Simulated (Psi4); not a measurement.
# GaH2OF (SMILES [OH][GaH][F]): SVWN5/cc-pVDZ

Aim: the vertical ionisation energy of GaH2OF at SVWN5/cc-pVDZ, from 2 runs. 

The results are computed with Psi4 1.11.

5 further runs of the same task are left out: 2 that didn't finish, 3 set aside as unsound or not needed.

## Step 1: The structure to begin with

GaH2OF: 5 atoms, total charge 0, spin state singlet. As SMILES, `[OH][GaH][F]`. The shape is that of a PBE0-D4/def2-TZVP optimisation. This is one conformer, not always the lowest.

Bond lengths: O1–Ga2 1.771 Å, Ga2–F3 1.746 Å, O1–H4 0.959 Å, Ga2–H5 1.545 Å. Angles: O1–Ga2–F3 111.1°, O1–Ga2–H5 128.8°, F3–Ga2–H5 120.0°, Ga2–O1–H4 114.5°.

## Step 2: A single-point energy at SVWN5/cc-pVDZ

The input, input.inp:

```
memory 2200 MB

molecule {
  0 1
  O     -1.130400    -0.588700    -0.283800
  Ga     0.383700     0.280500     0.015600
  F      0.438300     1.777800    -0.881200
  H     -1.210600    -1.420700     0.187200
  H      1.569000    -0.122600     0.920900
  symmetry c1
}

set basis cc-pVDZ
set reference rks
set puream true
set e_convergence 1e-09
set d_convergence 1e-08
set scf_type pk
set dft_radial_points 99
set dft_spherical_points 590

E, wfn = energy('scf', dft_functional={"name": "SVWN5", "x_functionals": {"LDA_X": {}}, "c_functionals": {"LDA_C_VWN": {}}}, return_wfn=True)
```

Started as:

```sh
$ psi4 -i input.inp -o input.out -n 1
```

input.out:

```text
Psi4 1.11 release

   => Loading Basis Set <=

    Name: CC-PVDZ
    Role: ORBITAL
    Keyword: BASIS

         ---------------------------------------------------------
                                   SCF
                              RKS Reference
                        1 Threads,   2098 MiB Core
         ---------------------------------------------------------

  ==> Geometry <==

    Molecular point group: c1
    Full point group: C1

    Geometry (in Angstrom), charge = 0, multiplicity = 1:

       Center              X                  Y                   Z               Mass
    ------------   -----------------  -----------------  -----------------  -----------------
         O           -1.291388997988    -0.986468295071    -0.103606273492    15.994914619570
         GA           0.222711002012    -0.117268295071     0.195793726508    68.925573500000
         F            0.277311002012     1.380031704929    -0.701006273492    18.998403162730
         H           -1.371588997988    -1.818468295071     0.367393726508     1.007825032230
         H            1.408011002012    -0.520368295071     1.101093726508     1.007825032230

  Running in c1 symmetry.

  Rotational constants: A =      0.63821  B =      0.21381  C =      0.16016 [cm^-1]
  Rotational constants: A =  19133.16225  B =   6409.94375  C =   4801.39314 [MHz]
  Nuclear repulsion =  198.339104248547613

  Charge       = 0
  Multiplicity = 1
  Electrons    = 50
  Nalpha       = 25
  Nbeta        = 25

  ==> Algorithm <==

  SCF Algorithm Type is PK.
  DIIS enabled.
  MOM disabled.
  Fractional occupation disabled.
  Guess Type is SAD.
  Energy threshold   = 1.00e-09
  Density threshold  = 1.00e-08
  Integral threshold = 1.00e-12

  ==> Primary Basis <==

  Basis Set: CC-PVDZ
    Blend: CC-PVDZ
    Number of shells: 29
    Number of basis functions: 65
    Number of Cartesian functions: 69
    Spherical Harmonics?: true
    Max angular momentum: 2

  ==> DFT Potential <==

   => LibXC <=

    Version 7.1.2

   => Composite Functional: SVWN5 <=

    Slater exchange
    Vosko, Wilk & Nusair (VWN5)

    Deriv               =              1
    GGA                 =          FALSE
    Meta                =          FALSE

    Exchange Hybrid     =          FALSE
    MP2 Hybrid          =          FALSE

   => Exchange Functionals <=

    1.0000         XC_LDA_X

   => Correlation Functionals <=

    1.0000     XC_LDA_C_VWN

   => LibXC Density Thresholds  <==

    XC_LDA_C_VWN:  1.00E-15
    XC_LDA_X:  1.00E-15

   => Molecular Quadrature <=

    Radial Scheme          =       TREUTLER
    Pruning Scheme         =           NONE
    Nuclear Scheme         =       TREUTLER

    Blocking Scheme        =         OCTREE
    BS radius alpha        =              1
    Pruning alpha          =              1
    Radial Points          =             99
    Spherical Points       =            590
    Total Points           =         280574
    Total Blocks           =           2084
    Max Points             =            256
    Max Functions          =             65
    Weights Tolerance      =       1.00E-15

  ==> Integral Setup <==

  Using in-core PK algorithm.
   Calculation information:
      Number of atoms:                   5
      Number of AO shells:              29
      Number of primitives:            144
      Number of atomic orbitals:        69
      Number of basis functions:        65

      Integral cutoff                 1.00e-12
      Number of threads:                 1

  Performing in-core PK
  Using 4603170 doubles for integral storage.
  We computed 92425 shell quartets total.
  Whereas there are 94830 unique shell quartets.

  ==> DiskJK: Disk-Based J/K Matrices <==

    J tasked:                  Yes
    K tasked:                   No
    wK tasked:                  No
    Memory [MiB]:             1463
    Schwarz Cutoff:          1E-12

  Cached 100.0% of DFT collocation blocks in 0.108 [GiB].

  Minimum eigenvalue in the overlap matrix is 2.8378997571E-02.
  Reciprocal condition number of the overlap matrix is 7.5694540125E-03.
    Using symmetric orthogonalization.

  ==> Pre-Iterations <==

  SCF Guess: Superposition of Atomic Densities via on-the-fly atomic UHF (no occupation information).

   -------------------------
    Irrep   Nso     Nmo
   -------------------------
     A         65      65
   -------------------------
    Total      65      65
   -------------------------

  ==> Iterations <==

                        Total Energy        Delta E     RMS |[F,P]|

   @RKS iter SAD: -2093.29388181387094   -2.09329e+03   0.00000e+00
   @RKS iter   1: -2096.27110321120335   -2.97722e+00   1.67830e-02 DIIS/ADIIS
   @RKS iter   2: -2095.32150897309020    9.49594e-01   3.43015e-02 DIIS/ADIIS
   @RKS iter   3: -2096.92510551155419   -1.60360e+00   3.48871e-03 DIIS/ADIIS
   @RKS iter   4: -2096.88185159543900    4.32539e-02   6.31246e-03 DIIS/ADIIS
   @RKS iter   5: -2096.95151035879007   -6.96588e-02   3.90503e-04 DIIS/ADIIS
   @RKS iter   6: -2096.95166840883348   -1.58050e-04   3.41532e-04 DIIS/ADIIS
   @RKS iter   7: -2096.95185371568823   -1.85307e-04   6.30955e-05 DIIS
   @RKS iter   8: -2096.95186270218892   -8.98650e-06   1.02250e-05 DIIS
   @RKS iter   9: -2096.95186292517610   -2.22987e-07   1.64446e-06 DIIS
   @RKS iter  10: -2096.95186293223287   -7.05677e-09   1.28567e-07 DIIS
   @RKS iter  11: -2096.95186293227334   -4.04725e-11   2.97798e-08 DIIS
   @RKS iter  12: -2096.95186293227516   -1.81899e-12   5.69320e-09 DIIS
  Energy and wave function converged.

  ==> Post-Iterations <==

   Electrons on quadrature grid:
      Ntotal   =   49.9999995034 ; deviation = -4.966e-07

    Orbital Energies [Eh]
    ---------------------

    Doubly Occupied:

       1A   -370.266379     2A    -45.306104     3A    -40.207763
       4A    -40.203668     5A    -40.203174     6A    -24.055058
       7A    -18.618075     8A     -5.283758     9A     -3.632722
      10A     -3.623906    11A     -3.622905    12A     -1.018720
      13A     -0.905178    14A     -0.778226    15A     -0.776535
      16A     -0.775288    17A     -0.769966    18A     -0.763449
      19A     -0.465817    20A     -0.396454    21A     -0.343538
      22A     -0.325189    23A     -0.316290    24A     -0.282909
      25A     -0.277528

    Virtual:

      26A     -0.064876    27A     -0.052175    28A      0.003541
      29A      0.076268    30A      0.111494    31A      0.154235
      32A      0.193238    33A      0.242094    34A      0.262442
      35A      0.297711    36A      0.341801    37A      0.399880
      38A      0.402037    39A      0.511407    40A      0.595235
      41A      0.729943    42A      0.926633    43A      0.967467
      44A      1.057416    45A      1.195446    46A      1.235868
      47A      1.260271    48A      1.262961    49A      1.378554
      50A      1.407289    51A      1.465843    52A      1.740782
      53A      1.823990    54A      2.033570    55A      2.178369
      56A      2.552095    57A      2.676478    58A      2.824198
      59A      2.844816    60A      3.511124    61A      3.517286
      62A      3.519953    63A      3.531219    64A      3.592576
      65A      3.608956

    Final Occupation by Irrep:
              A
    DOCC [    25 ]
    NA   [    25 ]
    NB   [    25 ]

  @RKS Final Energy: -2096.95186293227516

   => Energetics <=

    Nuclear Repulsion Energy =            198.3391042485476135
    One-Electron Energy =               -3322.7967431435913568
    Two-Electron Energy =                1118.1174533537166553
    DFT Exchange-Correlation Energy =     -90.6116773909483584
    Empirical Dispersion Energy =           0.0000000000000000
    VV10 Nonlocal Energy =                  0.0000000000000000
    Total Energy =                      -2096.9518629322751622

Computation Completed

Properties will be evaluated at   0.000000,   0.000000,   0.000000 [a0]

Properties computed using the SCF density matrix

 Multipole Moments:

 ------------------------------------------------------------------------------------
     Multipole            Electronic (a.u.)      Nuclear  (a.u.)        Total (a.u.)
 ------------------------------------------------------------------------------------

 L = 1.  Multiply by 2.5417464519 to convert [e a0] to [Debye]
 Dipole X            :          1.9649892           -1.6910212            0.2739680
 Dipole Y            :          1.7354592           -2.7318160           -0.9963568
 Dipole Z            :          0.0122856            0.7562426            0.7685282
 Magnitude           :                                                    1.2877969

 ------------------------------------------------------------------------------------

	total time  =         18 seconds =       0.30 minutes

    Psi4 run time: 0:00:17.30
```

It took 19 s on 1 thread of Intel Xeon Platinum 8259CL at 2.50GHz (Skylake/Cascade Lake), shared host; peak memory 0.56 GiB.

(Continued in part 2 of 2.)
